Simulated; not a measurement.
Debugging an atomisation energy of GeH4N, SMILES [NH2][GeH2] (unnamed code through its Python package).

`tae_geh4n.py`:
```python
'''Atomisation energy of GeH4N at the given geometry.'''

from collections import Counter

import dft as az


def total_energy(molecule, charge=0, unpaired=0):
    calc = (
        molecule.calculation()
        .basis(gaussian='def2-TZVP')
        .functional('hf')
        .occupations('fermi_dirac', width=0.1)
    )
    if charge:
        calc = calc.charge(charge)
    if unpaired:
        calc = calc.spin('collinear', total=unpaired)
    report = calc.run(threads=1).report
    if report['published_state_doubts']:
        print('  doubts:', report['published_state_doubts'])
    return report['free_energy_ev']

GEOMETRY = '''
N    -0.22680   -1.08580   -0.04710
Ge   -0.45260    0.81200   -0.09760
H     0.69960   -1.25010   -0.24870
H    -0.40500   -1.33080    0.91670
H    -0.07260    1.33180   -1.52430
H     0.49940    1.45890    0.95480
'''

geometry = az.Crystal.molecule()
for line in GEOMETRY.strip().splitlines():
    symbol, *xyz = line.split()
    geometry = geometry.atom(symbol, [float(v) for v in xyz])

# Hund ground states
unpaired = {'N': 3, 'Ge': 2, 'H': 1}
counts = Counter(site.symbol for site in geometry.cartesian_sites)
atom_energy = {s: total_energy(az.Crystal.molecule().atom(s, (0, 0, 0)), 0, unpaired[s]) for s in counts}
whole = total_energy(geometry, 0, 1)
for s, e in atom_energy.items():
    print(f'{s:2s} x{counts[s]}  {e:14.5f} eV')
print(f'GeH4N: {whole:.5f} eV')
split = sum(counts[s] * e for s, e in atom_energy.items()) - whole
print(f'atomisation energy (no zero-point term): {96.485332 * split:.1f} kJ/mol, {split / sum(counts.values()):.3f} eV an atom')
```

```console
$ python tae_geh4n.py
Traceback (most recent call last):
  File "tae_geh4n.py", line 41, in <module>
    atom_energy = {s: total_energy(az.Crystal.molecule().atom(s, (0, 0, 0)), 0, unpaired[s]) for s in counts}
                      ~~~~~~~~~~~~^^^^^^^^^^^^^^^^^^^^^^^^^^^^^^^^^^^^^^^^^^^^^^^^^^^^^^^^^^
  File "tae_geh4n.py", line 19, in total_energy
    report = calc.run(threads=1).report
             ~~~~~~~~^^^^^^^^^^^
  ...
dft.RefusalError: invalid value for `basis.gaussian`: such a run doesn't read scf.occupations; remove what it names
$ echo $?
1
```
(Library frames cut from the traceback.)

Find the fault and give the corrected script.

The fault: in this program a Gaussian-basis run takes no smearing. Mended:

```diff
--- before
+++ after
@@ -12,3 +12,2 @@
         .functional('hf')
-        .occupations('fermi_dirac', width=0.1)
     )
```

With that change:

```console
$ python tae_geh4n.py
N  x1     -1480.37413 eV
Ge x1    -56472.36139 eV
H  x4       -13.60052 eV
GeH4N: -58018.27746 eV
atomisation energy (no zero-point term): 1074.8 kJ/mol, 1.857 eV an atom
```

What to keep in mind:
- Total energies depend on the basis set; only differences at equal settings carry meaning.
- The geometry is a force-field or estimated start, not a minimum of this method, and the basis set is short of its limit. All parts are taken at fixed geometry, without zero-point energy.
- The run takes the species as open-shell (spin multiplicity 2), which needn't be its ground state.
- Hartree-Fock leaves correlation out, so bond, atomisation and ionisation energies come out well too low.
- It ran for 2 s on 1 thread of Arm Neoverse V1, with other jobs on the host, peak memory 0.24 GiB.
